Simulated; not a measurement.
# PaSb (rocksalt): equation of state, part 2 of 4

How stiff is PaSb (rocksalt)? The start comes from a prototype table, not from a measured structure.

DFT PBE+U (U_eff = 3 eV on Pa 5f), scalar-relativistic, plane waves, PAW. Earlier steps stand in the parts before.

## 3. At 1.040 of the relaxed volume

File input.yaml:

```yaml
crystal:
  lattice:
    - [0.0, 3.1868285579, 3.1868285579]
    - [3.1868285579, 0.0, 3.1868285579]
    - [3.1868285579, 3.1868285579, 0.0]
  atoms:
    - { symbol: Pa, position: [0.5, 0.5, 0.5], spin: 1.16 }
    - { symbol: Sb, position: [0.0, 0.0, 0.0] }
basis:
  ecutwfc: 420
  ecutrho_ratio: 4
kpoints:
  mp_grid: { grid: [8, 8, 8] }
hamiltonian:
  xc: pbe
  hubbard:
    sites:
      - { species: Pa, l: f, u_eff: 3.0, starting_ns: start.occupation_matrices }
    ns_hold: { iters: 6 }
scf:
  occupations: { method: gaussian, width: 0.05 }
  lower_state_search: "off"
output:
  forces: true
  stress: true
  eigenvalues: true
  populations: true
  hubbard: { sites: [{ species: Pa, l: f }] }
  write_density: true
  write_potential: true
  elf: true
  volumetric_format: npy
magnetization:
  spin_polarized: true
```

start.occupation_matrices holds the open shells' occupation matrices from the neighbouring geometry.

Command:

```bash
> dft run input.yaml --threads 2 --pin off --max-ram 3072MiB --backend cpu --events-out ev --progress --plain --runs-dir out
```

The program printed:

```text
Warning: crystal.symmetry: narrowed to the stabiliser of the occupation matrices — unitary ops 48 → 12; lowered by the specified shell (site 0, l: f); largest admitted image defect 6.4e-16, smallest excluded 4.6e-1 — at a splitting's scale: the group the occupation matrices' own texture admits
Warning: RAYON_NUM_THREADS=2 ignored (pool sized by the plan → 2); use --threads N
Pa: projections on atomic orbitals take those of the free atom [Xe 4f14 5d10] 5f2 6s2 6p6 6d1 7s2, of charge +0.00 (hamiltonian.pseudopotentials.projection_atoms); the dataset's partial waves leave at most 6.5e-5 of an orbital's norm unspanned inside its sphere
Sb: projections on atomic orbitals take those of the free atom [Kr] 4d10 5s2 5p3, of charge +0.00 (hamiltonian.pseudopotentials.projection_atoms); the dataset's partial waves leave at most 3.6e-6 of an orbital's norm unspanned inside its sphere
hamiltonian.hubbard.sites[].starting_ns: atoms 0 take their starting occupation matrices from start.occupation_matrices, whose run converged (SHA-256 )
band count auto-derived: 24, from the close of a first SCF at 19 (N_el = 28.0; filled up to band 14; 19 by the electrons, moments and atoms)
Engine: dft, aarch64-unknown-linux-gnu
Pseudopotentials: kind: paw
Pseudopotential: Pa, paw, valence charge 13, recommended cutoff 420 eV (normal), Pa.paw
Pseudopotential: Sb, paw, valence charge 15, recommended cutoff 420 eV (normal), Sb.paw
Functional definition: PBE
  parameter kappa = 0.804
  parameter beta = 0.06672455060314922
  exchange = pbe_x(kappa = kappa, mu = beta*pi^2/3)
  correlation = pbe_c(beta = beta)
Crystal: 2 atoms, lattice volume = 64.730 Å³
Basis set: ecut = 420 eV, 1243 PW (Γ), exchange–correlation on 64×64×64 points (8 copies of the dense FFT grid, shifted against one another)
Bands: 19, of which v1, the nominal top of the filled ones, is band 14 counted from 1 (13 counted from 0)
Symmetry: 12 space group operations
k-points: 65 of 512
Non-local potential: Pa, projectors of the file, l = 0: 3, l = 1: 2, l = 2: 2, l = 3: 3
Non-local potential: Sb, projectors of the file, l = 0: 2, l = 1: 2, l = 2: 2, l = 3: 2
PAW form: soft (Blöchl's): semilocal exchange-correlation on the pseudo side does not see the compensation charge
PAW one-centre angular grid: Pa, 590 points (default); XC on 64 Gauss nodes
PAW one-centre angular grid: Sb, 590 points (default); XC on 64 Gauss nodes
Initial density: superposition of atomic densities (chi_scale 0.1, normalization cell)
Starting moments: Σ|m| = 1.16 μB on 1 of 2 sites
Initial wavefunctions: pseudopotential atomic-orbital guess
Functional: x = pbe(κ = 0.804, μ = 0.2195149727645171), c = pbe(β = 0.06672455060314922)
SCF iter   1: F=—  HF=-20131.882964 eV  |F-HF|=—  |Δ(HF+E_count)|=         —  Δρ=2.55e-2 (↑2.52e-2 ↓2.55e-2)  dr2=9.64e-1  dr2_m=2.00e-1  M=1.185 μB ∫|m|=1.219 μB  β_m=1.00  ethr=3.10e-3  ⟨swp⟩=5.9  Hψ=11306  notcnv=0
preconditioner: auto → Kerker (q_TF=auto, 2.373 Å⁻¹)  [metal: Δε(μ)=0.036 eV  Ē_g=5.507 eV  σ=0.050 eV  W_gap=0.35  n_scr=14 (ndim 8)  ℏωp=14.6 eV  f_vac=0.000  D(μ)=1.83/eV (n_scr^D=14)]
spin=Collinear: Kerker preconditioning applied to the charge; magnetization (m = ρ↑ − ρ↓) channel mixes plain (no charge-response kernel on spin).
SCF iter   2: F=—  HF=-20131.879822 eV  |F-HF|=—  |Δ(HF+E_count)|=   3.14e-3  Δρ=1.37e-2 (↑1.37e-2 ↓1.21e-2)  dr2=4.90e-1  dr2_m=3.94e-3  M=1.166 μB ∫|m|=1.229 μB  β_m=1.00  ethr=3.10e-3  ⟨swp⟩=2.0  Hψ=4044  notcnv=0  defer=98
SCF iter   3: F=—  HF=-20131.821903 eV  |F-HF|=—  |Δ(HF+E_count)|=   5.79e-2  Δρ=5.56e-3 (↑5.56e-3 ↓2.80e-3)  dr2=3.04e-2  dr2_m=3.29e-3  M=1.219 μB ∫|m|=1.287 μB  β_m=1.00  ethr=1.75e-3  ⟨swp⟩=4.4  Hψ=5426  notcnv=0  defer=100
SCF iter   4: F=—  HF=-20131.853606 eV  |F-HF|=—  |Δ(HF+E_count)|=   3.17e-2  Δρ=2.18e-3 (↑2.18e-3 ↓1.94e-3)  dr2=9.76e-3  dr2_m=5.37e-5  M=1.218 μB ∫|m|=1.288 μB  β_m=1.00  ethr=1.08e-4  ⟨swp⟩=3.0  Hψ=5059  notcnv=0  defer=96
SCF iter   5: F=—  HF=-20131.871934 eV  |F-HF|=—  |Δ(HF+E_count)|=   1.83e-2  Δρ=5.36e-4 (↑5.29e-4 ↓5.36e-4)  dr2=2.93e-4  dr2_m=4.36e-6  M=1.223 μB ∫|m|=1.293 μB  β_m=0.30  ethr=3.49e-5  ⟨swp⟩=2.7  Hψ=4399  notcnv=0  defer=94
Mixer restart at iter 5: flushing history
spin-set hold released at iteration 5 (site moments contracting): the magnetisation degrees of freedom join the quasi-Newton model from the next iteration; the mixer history was flushed
SCF iter   6: F=—  HF=-20131.881553 eV  |F-HF|=—  |Δ(HF+E_count)|=   9.62e-3  Δρ=4.01e-4 (↑3.93e-4 ↓4.01e-4)  dr2=1.60e-4  dr2_m=8.03e-6  M=1.225 μB ∫|m|=1.295 μB  β_m=0.65  ethr=1.05e-6  ⟨swp⟩=2.0  Hψ=3935  notcnv=0  defer=94
SCF iter   7: F=—  HF=-20131.891342 eV  |F-HF|=—  |Δ(HF+E_count)|=   9.79e-3  Δρ=9.55e-5 (↑8.01e-5 ↓9.55e-5)  dr2=1.37e-5  dr2_m=2.08e-6  M=1.231 μB ∫|m|=1.301 μB  β_m=0.65  ethr=5.70e-7  ⟨swp⟩=2.1  Hψ=4720  notcnv=0  defer=94
Mixer restart at iter 7: flushing history
SCF iter   8: F=—  HF=-20131.891360 eV  |F-HF|=—  |Δ(HF+E_count)|=         —  Δρ=5.81e-5 (↑4.98e-5 ↓5.81e-5)  dr2=5.79e-6  dr2_m=7.64e-7  M=1.232 μB ∫|m|=1.302 μB  β_m=0.65  ethr=4.90e-8  ⟨swp⟩=1.8  Hψ=2836  notcnv=0  defer=93
[... 2 lines left out ...]
SCF iter  11: F=-20131.891368 eV  HF=-20131.891368 eV  |F-HF|=5.23e-8  |Δ(HF+E_count)|=   3.72e-7  Δρ=8.77e-6 (↑8.77e-6 ↓1.84e-6)  dr2=2.88e-8  dr2_m=1.44e-8  M=1.233 μB ∫|m|=1.303 μB  ethr=3.57e-10  ⟨swp⟩=8.9  Hψ=12276  notcnv=0
SCF 1, on 19 bands, converged in 11 iterations: F = -20131.891368 eV; the run's SCF on all bands comes behind
The result of the SCF on 19 bands, without a stress, told ahead of the SCF on all bands, whose result is the run's:
SCF converged after 11 iterations
Magnetization: 1.2332 μB (14.6166 up, 13.3834 down)
Absolute magnetization: 1.2962 μB (∫|ρ↑−ρ↓|, with the PAW one-centre terms)
Spin contamination: 0.0108 ħ² per cell (⟨S²⟩ above its minimum at these occupations)
Per-site moments (μB) at R_I (Å): [(1.0661161926071046, 1.31456678013375), (-0.02507604762713274, 1.31456678013375)]
Free energy (F): -20131.891368 eV
Harris-Foulkes:  -20131.891368 eV  (|F-HF|=5.23e-8)
Internal energy: -20131.889528 eV  (E = F + TS)
E sigma→0 (E₀):  -20131.890448 eV
Entropy (-TS):   -0.001840 eV (-0.920 meV/atom)
Fermi energy:    12.646307 eV
--- Per-component energies (eV) ---
  E_band       = -176.340423
  E_kinetic    = 450.092142
  E_local      = -2106.813622  (includes V_loc(G=0)·N_el)
  E_nonlocal   = 556.577655
  E_hartree    = 898.321792
  E_xc         = -370.615430
  E_vxc        = -270.726959  (∫ρ·V_xc dr)
  E_hubbard    = 0.715556  (on-site DFT+U / exact-exchange correction)
  E_vhub       = -0.746127  (the Hubbard potential's part of the band-sum identity)
  E_paw        = -17039.493724  (= ΣΔE_a)
  E_vpaw       = -601.369256  (= ΣTr[D̂ρ^β])
  E_aug_tail   = 0.000002  (compensation charges beyond the density's cutoff)
  E_ewald      = -2520.673898
  E_smearing   = -0.001840  (= −TS)
  E_closure    = -0.000000  (closes the sum)
  Σ components = -20131.891368   (vs F -20131.891368, Δ=0.00e0)
--- Specified on-site occupations, and those of the state reported ---
  electrons in the specified blocks: 1.4545 specified, 1.4515 found
  site 0 (l=f) ↑: largest change of an orbital's occupation 0.0025; electrons 1.2532 specified, 1.2557 found; spectral distance 0.0026
  site 0 (l=f) ↓: largest change of an orbital's occupation 0.0011; electrons 0.2013 specified, 0.1958 found; spectral distance 0.0022
--- Forces (eV/Å), atoms counted from 1 ---
  atom   1  Pa     0.00000000     0.00000000     0.00000000
  atom   2  Sb    -0.00000000     0.00000000    -0.00000000
  max |Σ_I F_I| component: 2.92e-29 eV/Å
--- Band table (eV; the first three rows and the last of 130) ---
  k-point 0 ↑: bands = ["-30.8081", "-16.1066", "-16.1066", "-16.0678", "-16.0678", "-16.0662", "-7.1240", "-7.1143", "-7.1143", "2.1302", "9.5027", "11.4852", "11.4852", "12.2640", "12.3488", "12.3488", "13.0892", "13.0892", "13.1936"]
  k-point 1 ↑: bands = ["-30.8070", "-16.1075", "-16.1073", "-16.0677", "-16.0674", "-16.0659", "-7.1634", "-7.1227", "-7.1143", "2.3332", "9.4783", "10.6528", "10.9648", "11.9161", "12.4386", "12.5444", "12.6974", "13.2989", "13.3817"]
  k-point 2 ↑: bands = ["-30.8044", "-16.1094", "-16.1088", "-16.0674", "-16.0666", "-16.0650", "-7.2746", "-7.1228", "-7.1143", "2.8730", "9.1141", "9.6243", "10.2116", "11.0841", "12.6135", "12.9775", "12.9809", "13.4374", "13.5547"]
  k-point 64 ↓: bands = ["-30.2188", "-16.1169", "-16.1169", "-16.0733", "-16.0713", "-16.0713", "-6.9555", "-6.6154", "-6.6154", "3.9013", "7.6860", "9.6553", "9.6553", "13.7918", "13.8023", "13.8023", "14.0583", "14.0583", "14.3107"]
Bands: 24, of which v1, the nominal top of the filled ones, is band 14 counted from 1 (13 counted from 0)
Initial density: handed on by an earlier stage of this run
Starting moments: Σ|m| = 1.16 μB on 1 of 2 sites; this step starts from the density that it was given
iter 1 solved again at ethr=1.82e-7 eV; its pass at ethr=3.10e-3 eV (dr2=5.11e-5 eV) is discarded
SCF iter   1: F=—  HF=-20131.891368 eV  |F-HF|=—  |Δ(HF+E_count)|=         —  Δρ=8.71e-6 (↑8.71e-6 ↓1.87e-6)  dr2=2.72e-8  dr2_m=1.45e-8  M=1.233 μB ∫|m|=1.303 μB  β_m=0.30  ethr=1.82e-7  ⟨swp⟩=3.3  Hψ=23383  notcnv=0
eigensolver tolerance schedule: the retry pair's looser diagonalisation over-reported the residual by 1877.70 of it (diagonalisation noise at 0.12 of the residual, at the tolerance the schedule requests for it); recorded, not acted on — ethr = c·dr2/N_el stays at c = 1.0e-1
preconditioner: auto → Kerker (q_TF=auto, 2.373 Å⁻¹)  [metal: Δε(μ)=0.034 eV  Ē_g=5.555 eV  σ=0.050 eV  W_gap=0.33  n_scr=14 (ndim 8)  ℏωp=14.6 eV  f_vac=0.000  D(μ)=1.47/eV (n_scr^D=14)]
spin=Collinear: Kerker preconditioning applied to the charge; magnetization (m = ρ↑ − ρ↓) channel mixes plain (no charge-response kernel on spin).
iter 2 did not close the SCF: its close was put off for a magnetic moment that had not settled (scf_convergence_deferred on its scf_iter line)
SCF iter   2: F=-20131.891368 eV  HF=-20131.891368 eV  |F-HF|=4.85e-8  |Δ(HF+E_count)|=   7.38e-8  Δρ=7.89e-6 (↑7.89e-6 ↓1.56e-6)  dr2=2.13e-8  dr2_m=1.16e-8  M=1.233 μB ∫|m|=1.303 μB  β_m=0.65  ethr=9.71e-11  ⟨swp⟩=10.4  Hψ=18677  notcnv=0
iter 3 did not close the SCF: its close was put off for a magnetic moment that had not settled (scf_convergence_deferred on its scf_iter line)
SCF iter   3: F=-20131.891368 eV  HF=-20131.891368 eV  |F-HF|=9.66e-9  |Δ(HF+E_count)|=   2.38e-7  Δρ=5.89e-6 (↑5.89e-6 ↓1.15e-6)  dr2=1.98e-8  dr2_m=5.64e-9  M=1.233 μB ∫|m|=1.303 μB  β_m=0.82  ethr=7.61e-11  ⟨swp⟩=6.0  Hψ=16534  notcnv=0
iter 4 did not close the SCF: its close was put off for a magnetic moment that had not settled (scf_convergence_deferred on its scf_iter line)
SCF iter   4: F=-20131.891368 eV  HF=-20131.891368 eV  |F-HF|=1.49e-8  |Δ(HF+E_count)|=   2.69e-8  Δρ=3.88e-6 (↑3.88e-6 ↓6.76e-7)  dr2=4.24e-9  dr2_m=2.77e-9  M=1.233 μB ∫|m|=1.303 μB  β_m=0.91  ethr=7.08e-11  ⟨swp⟩=5.8  Hψ=15191  notcnv=0
SCF iter   5: F=-20131.891368 eV  HF=-20131.891368 eV  |F-HF|=5.28e-10  |Δ(HF+E_count)|=   1.12e-7  Δρ=6.62e-7 (↑6.52e-7 ↓6.62e-7)  dr2=2.09e-10  dr2_m=1.87e-10  M=1.233 μB ∫|m|=1.303 μB  ethr=1.52e-11  ⟨swp⟩=5.3  Hψ=16285  notcnv=0
SCF 2 converged in 5 iterations: F = -20131.891368 eV  dr2 = 2.09e-10
SCF converged after 16 iterations (11 of them on 19 bands)
Magnetization: 1.2331 μB (14.6165 up, 13.3835 down)
Absolute magnetization: 1.2961 μB (∫|ρ↑−ρ↓|, with the PAW one-centre terms)
Spin contamination: 0.0108 ħ² per cell (⟨S²⟩ above its minimum at these occupations)
Per-site moments (μB) at R_I (Å): [(1.0660711962069553, 1.31456678013375), (-0.025063225850387824, 1.31456678013375)]
Free energy (F): -20131.891368 eV
Harris-Foulkes:  -20131.891368 eV  (|F-HF|=5.28e-10)
Internal energy: -20131.889526 eV  (E = F + TS)
E sigma→0 (E₀):  -20131.890447 eV
Entropy (-TS):   -0.001842 eV (-0.921 meV/atom)
Fermi energy:    12.646312 eV
--- Per-component energies (eV) ---
  E_band       = -176.341426
  E_kinetic    = 450.092784
  E_local      = -2106.815590  (includes V_loc(G=0)·N_el)
  E_nonlocal   = 556.578884
  E_hartree    = 898.322514
  E_xc         = -370.615513
  E_vxc        = -270.727018  (∫ρ·V_xc dr)
  E_hubbard    = 0.715562  (on-site DFT+U / exact-exchange correction)
  E_vhub       = -0.746123  (the Hubbard potential's part of the band-sum identity)
  E_paw        = -17039.494271  (= ΣΔE_a)
  E_vpaw       = -601.369374  (= ΣTr[D̂ρ^β])
  E_aug_tail   = 0.000002  (compensation charges beyond the density's cutoff)
  E_ewald      = -2520.673898
  E_smearing   = -0.001842  (= −TS)
  E_closure    = 0.000000  (closes the sum)
  Σ components = -20131.891368   (vs F -20131.891368, Δ=0.00e0)
--- Specified on-site occupations, and those of the state reported ---
  electrons in the specified blocks: 1.4545 specified, 1.4515 found
  site 0 (l=f) ↑: largest change of an orbital's occupation 0.0032; electrons 1.2532 specified, 1.2557 found; spectral distance 0.0026
  site 0 (l=f) ↓: largest change of an orbital's occupation 0.0011; electrons 0.2013 specified, 0.1958 found; spectral distance 0.0021
--- Forces (eV/Å), atoms counted from 1 ---
  atom   1  Pa     0.00000000    -0.00000000     0.00000000
  atom   2  Sb    -0.00000000     0.00000000    -0.00000000
  max |Σ_I F_I| component: 3.05e-29 eV/Å
--- Stress (GPa, compression-positive) ---
       -2.847286       0.077649       0.077649
        0.077649      -2.847286       0.077649
        0.077649       0.077649      -2.847286
  P = ⅓ Tr σ = -2.8473 GPa (-28.473 kbar)
--- Band table (eV; the first three rows and the last of 130) ---
  k-point 0 ↑: bands = ["-30.8081", "-16.1066", "-16.1066", "-16.0678", "-16.0678", "-16.0662", "-7.1235", "-7.1146", "-7.1146", "2.1302", "9.5027", "11.4852", "11.4852", "12.2642", "12.3488", "12.3488", "13.0892", "13.0892", "13.1929", "13.7469", "13.7469", "13.8909", "13.9240", "14.9417"]
  k-point 1 ↑: bands = ["-30.8071", "-16.1075", "-16.1073", "-16.0677", "-16.0674", "-16.0659", "-7.1636", "-7.1223", "-7.1146", "2.3332", "9.4783", "10.6528", "10.9649", "11.9157", "12.4387", "12.5443", "12.6976", "13.2988", "13.3817", "13.7653", "13.7880", "13.9481", "14.4418", "15.1414"]
  k-point 2 ↑: bands = ["-30.8044", "-16.1094", "-16.1088", "-16.0674", "-16.0666", "-16.0650", "-7.2747", "-7.1224", "-7.1145", "2.8730", "9.1142", "9.6242", "10.2117", "11.0838", "12.6137", "12.9777", "12.9807", "13.4373", "13.5547", "13.8387", "13.8899", "14.0477", "14.5076", "16.7786"]
  k-point 64 ↓: bands = ["-30.2189", "-16.1170", "-16.1170", "-16.0733", "-16.0713", "-16.0713", "-6.9546", "-6.6161", "-6.6161", "3.9014", "7.6858", "9.6552", "9.6552", "13.7907", "13.8023", "13.8023", "14.0584", "14.0584", "14.3097", "14.4241", "14.7487", "14.7487", "15.2546", "16.6403"]
Occupation matrices written to <dir>
--- Löwdin populations: 2 sites ---
  site symbol       q [e]    m [muB]
     0     Pa     13.0806     1.2938
     1     Sb     14.8731    -0.0666
  spilling = 0.001652 (of n_electrons = 28.000000)
--- Occupation matrices: 1 shell (run DFT+U table (all-electron-ortho-atomic); ε = 1.71e-3) ---
  Pa0 f_5F: site group Oh (m-3m)
  Pa0 f_5F up     Tr n = 1.2557  λ = 0.019 0.035 0.040 0.040 0.073 0.073 0.976  [xyz 0.99 (A2u 0.99) A2u(0.99) | z(x2-y2) 0.33 (T2u 1.00) T2u(1.00) | 2× z(x2-y2) 0.30 (T2u 0.89) T2u(0.89) | 2× z3 0.30 (T1u 0.89) T1u(0.89) | z3 0.33 (T1u 0.99) T1u(0.99)]
  Pa0 f_5F dn     Tr n = 0.1958  λ = 0.010 0.021 0.022 0.022 0.032 0.044 0.044  [xyz 1.00 (A2u 1.00) A2u(1.00) | 3× z(x2-y2) 0.33 (T2u 1.00) T2u(1.00) | z3 0.33 (T1u 1.00) T1u(1.00) | 2× z3 0.33 (T1u 0.99) T1u(0.99)]
  specified occupation → Pa0 f_5F up: matrix, ‖Δ‖_F = 0.0039, Tr Δ = -0.0025, displaced = 0.0042, d_λ = 0.0026; orbital distance = 0.0029
  specified occupation → Pa0 f_5F dn: matrix, ‖Δ‖_F = 0.0021, Tr Δ = +0.0055, displaced = 0.0027, d_λ = 0.0021; orbital distance = 0.0000
  Tr n, λ and their labels are of the run-group-symmetrised matrices; stabiliser: 12 of 96 elements of G0×{1,Θ} (closed), max defect 1.6e-15 at τ = 3.6e-4
```

Wall time 15 s (2 threads of Arm Neoverse V2, shared host); peak memory 0.55 GiB.

Read off: volume 32.365 Å³/atom, pressure -2.85 GPa, a metal on this mesh, moments in the atoms' spheres Pa 1.07 μB.

The maps below are laid out on this run's own conventional cell (a, b, c = 6.374, 6.374, 6.374 Å).

Density in a lattice plane of the grid's cell (edges 6.37 and 6.37 Å, at 0.000 of the third edge), which holds Pa and Sb.

Values in e/Å³, 12 rows by 12 columns:
```
 5.19  1.58  0.37  0.18  0.45  1.55  2.01  1.58  0.49  0.19  0.37  1.57
 0.52  0.37  0.18  0.11  0.16  0.45  0.83  0.49  0.15  0.11  0.18  0.37
 0.25  0.18  0.11  0.08  0.11  0.18  0.25  0.19  0.11  0.08  0.11  0.19
 0.83  0.45  0.16  0.11  0.18  0.37  0.52  0.37  0.18  0.11  0.15  0.49
 2.01  1.55  0.45  0.18  0.37  1.58  5.19  1.57  0.37  0.19  0.49  1.58
 2.21  2.01  0.83  0.25  0.52  5.19 23.19  5.19  0.52  0.25  0.83  2.01
 2.01  1.58  0.49  0.19  0.37  1.57  5.19  1.58  0.37  0.18  0.45  1.55
 0.83  0.49  0.15  0.11  0.18  0.37  0.52  0.37  0.18  0.11  0.16  0.45
 0.25  0.19  0.11  0.08  0.11  0.19  0.25  0.18  0.11  0.08  0.11  0.18
 0.52  0.37  0.18  0.11  0.15  0.49  0.83  0.45  0.16  0.11  0.18  0.37
 5.19  1.57  0.37  0.19  0.49  1.58  2.01  1.55  0.45  0.18  0.37  1.58
23.19  5.19  0.52  0.25  0.83  2.01  2.21  2.01  0.83  0.25  0.52  5.19
```
Columns run along the first of these edges and rows up along the second, over one cell in 12 and 12 even steps from the bottom left corner. Atoms in the plane (fractional): Pa at (0.00, 0.50), Pa at (0.50, 0.00), Sb at (0.00, 0.00), Sb at (0.50, 0.50).

ELF in the same plane.

Values, 12 rows by 12 columns:
```
0.09 0.26 0.51 0.29 0.39 0.73 0.49 0.64 0.47 0.31 0.51 0.26
0.44 0.51 0.58 0.26 0.14 0.39 0.66 0.47 0.12 0.26 0.58 0.51
0.33 0.29 0.26 0.23 0.26 0.29 0.33 0.31 0.26 0.23 0.26 0.31
0.66 0.39 0.14 0.26 0.58 0.51 0.44 0.51 0.58 0.26 0.12 0.47
0.49 0.73 0.39 0.29 0.51 0.26 0.09 0.26 0.51 0.31 0.47 0.64
0.01 0.49 0.66 0.33 0.44 0.09 0.00 0.09 0.44 0.33 0.66 0.49
0.49 0.64 0.47 0.31 0.51 0.26 0.09 0.26 0.51 0.29 0.39 0.73
0.66 0.47 0.12 0.26 0.58 0.51 0.44 0.51 0.58 0.26 0.14 0.39
0.33 0.31 0.26 0.23 0.26 0.31 0.33 0.29 0.26 0.23 0.26 0.29
0.44 0.51 0.58 0.26 0.12 0.47 0.66 0.39 0.14 0.26 0.58 0.51
0.09 0.26 0.51 0.31 0.47 0.64 0.49 0.73 0.39 0.29 0.51 0.26
0.00 0.09 0.44 0.33 0.66 0.49 0.01 0.49 0.66 0.33 0.44 0.09
```
Columns run along the first of these edges and rows up along the second, over one cell in 12 and 12 even steps from the bottom left corner. Atoms in the plane (fractional): Pa at (0.00, 0.50), Pa at (0.50, 0.00), Sb at (0.00, 0.00), Sb at (0.50, 0.50).

Both are smooth fields of the valence electrons: close to the nuclei they are not physical.

Spin density (up less down) in a lattice plane of the grid's cell (edges 6.37 and 6.37 Å, at 0.000 of the third edge), which holds Pa and Sb.

Ten even steps from ' ' (-0.01 e/Å³) to '@' (0.86 e/Å³):
```
                    ::++##++--::..              
                      ..==--..                  
                        ::::                    
                                                
                                                
                                                
::                                            ::
==..                                        ..--
##++::                                  ..::--++
@@%%==--..                              ..--==%%
##++--::..                                  ::++
==--..                                        ..
::::                                            
                                                
                                                
                                                
                      ::::                      
                    ..--==..                    
                ..::--++##++::                  
                ..--==%%@@%%==--..              
```
Columns run along the first of these edges and rows up along the second, over one cell in 24 and 20 even steps from the bottom left corner. Atoms in the plane (fractional): Pa at (0.00, 0.50), Pa at (0.50, 0.00), Sb at (0.00, 0.00), Sb at (0.50, 0.50).

Maxima of ELF outside the ion cores: 0.62 beside Sb, off the lines to its neighbours, 1.4 Å from Sb.

(Continued in part 3 of 4.)
